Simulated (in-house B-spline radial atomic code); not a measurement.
# Th³⁹⁺: excited configurations

How much energy does it take to promote electrons of Th³⁹⁺ to other shells? Each configuration is solved by itself and compared with the reference.

Program: in-house B-spline radial atomic code version 1. Level of theory: non-relativistic Hartree-Fock, average of configuration, point nucleus, basis-set limit. These are calculated values, not measurements, unless marked.

## (1) The atom as given

| Property | Result |
| --- | --- |
| element | thorium (Z = 90) |
| charge | +39 |
| electrons | 51 |
| configuration | [Kr] 4d10 4f5 |
| Hamiltonian | non-relativistic |
| nucleus | point |

The outer shells:

[Kr] 4d10 4f5
```
[Kr] core
4d [↑↓][↑↓][↑↓][↑↓][↑↓]
4f [↑ ][↑ ][↑ ][↑ ][↑ ][  ][  ]
```

The boxes draw the filling by Hund's rule, which heavy ions in jj coupling don't follow; these runs average over all states of the configuration.

Settings of the run:

```ini
Z = 90
electrons = 51.0
configuration = [Kr] 4d10 4f5
hamiltonian = nr
method = hf
spin_polarised = False
```

This reference run was done before. Its total energy is -23493.267830 hartree, and its levels are (the highest eight at most):

```csv
orbital,occupation,energy (eV),<r> (bohr)
2p,6,-17785.3,0.05941
3s,2,-5766.63,0.1742
3p,6,-5486.80,0.1654
3d,10,-4973.51,0.1435
4s,2,-2438.44,0.3559
4p,6,-2307.19,0.3534
4d,10,-2066.50,0.3444
4f,5,-1768.13,0.3180
```

## (2) [Kr] 4d9 4f4 5f1 5g1

Settings of the run:

```ini
Z = 90
electrons = 51.0
configuration = [Kr] 4d9 4f4 5f1 5g1
hamiltonian = nr
method = hf
spin_polarised = False
```

Results of the run (chosen fields of its result record, rounded):

```text
status: converged
iterations: 8
energy [hartree]: {"total": -23423.2131292, "kinetic": 23423.2129885, "nuclear": -52518.0533218, "coulomb": 6014.85607326, "exact_exchange": -343.228869123}
orbitals [hartree, bohr; first row names the columns]:
  - ["name", "occ", "eps", "<r>"]
  - ["1s", 2.0, -3609.7431, 0.016804]
  - ["2s", 2.0, -677.62431, 0.070349]
  - ["2p", 6.0, -656.29371, 0.0594]
  - ["3s", 2.0, -214.25544, 0.174]
  - ["3p", 6.0, -203.99971, 0.16517]
  - ["3d", 10.0, -185.20015, 0.14344]
  - ["4s", 2.0, -91.018896, 0.35367]
  - ["4p", 6.0, -86.176112, 0.35093]
  - ["4d", 9.0, -77.448895, 0.34115]
  - ["4f", 4.0, -66.672485, 0.31329]
  - ["5f", 1.0, -38.014023, 0.64513]
  - ["5g", 1.0, -33.739683, 0.61975]
sum_r [bohr^k]: {"-1": 583.5339, "1": 11.70544, "2": 4.187108}
energy_minus_base [hartree]: 70.0547005
```

Run time: 0.15 s. Hardware: 1 thread, shared host.

energy_minus_base is the energy less that of the reference run.

## (3) [Kr] 4d9 4f4 6d1 6f1

Settings of the run:

```ini
Z = 90
electrons = 51.0
configuration = [Kr] 4d9 4f4 6d1 6f1
hamiltonian = nr
method = hf
spin_polarised = False
```

Result record:

```text
status: converged
iterations: 8
energy [hartree]: {"total": -23404.6883246, "kinetic": 23404.6882169, "nuclear": -52429.1827202, "coulomb": 5962.63445186, "exact_exchange": -342.828273182}
orbitals [hartree, bohr; first row names the columns]:
  - ["name", "occ", "eps", "<r>"]
  - ["1s", 2.0, -3610.7324, 0.016804]
  - ["2s", 2.0, -678.65336, 0.070352]
  - ["2p", 6.0, -657.31361, 0.059402]
  - ["3s", 2.0, -215.34327, 0.17401]
  - ["3p", 6.0, -205.0834, 0.16518]
  - ["3d", 10.0, -186.27486, 0.14345]
  - ["4s", 2.0, -92.052252, 0.35328]
  - ["4p", 6.0, -87.208121, 0.35049]
  - ["4d", 9.0, -78.483173, 0.34056]
  - ["4f", 4.0, -67.71186, 0.31303]
  - ["6d", 1.0, -28.088698, 1.0071]
  - ["6f", 1.0, -25.655384, 1.0258]
sum_r [bohr^k]: {"-1": 582.5465, "1": 12.46392, "2": 5.61257}
energy_minus_base [hartree]: 88.5795051
```

Wall time 0.13 s (1 thread, shared host).

## (4) The excitation energies

| net move | configuration | energy above the reference (eV) | largest <r> (bohr) |
| --- | --- | --- | --- |
| 4d, 4f → 5f, 5g | [Kr] 4d9 4f4 5f1 5g1 | 1906.29 | 0.645 |
| 4d, 4f → 6d, 6f | [Kr] 4d9 4f4 6d1 6f1 | 2410.37 | 1.03 |

What this shows: At the bottom stands 4d, 4f → 5f, 5g (1906.29 eV), at the top 4d, 4f → 6d, 6f (2410.37 eV). Koopmans' estimate of the ionisation threshold is 1768.13 eV; 2 configurations exceed it by over 2 % and could autoionise. Two partly filled shells share a symmetry and can mix in the average, which may lower the energy, for: 4d, 4f → 5f, 5g; 4d, 4f → 6d, 6f. These are averages over configurations, without correlation, not spectroscopic levels.
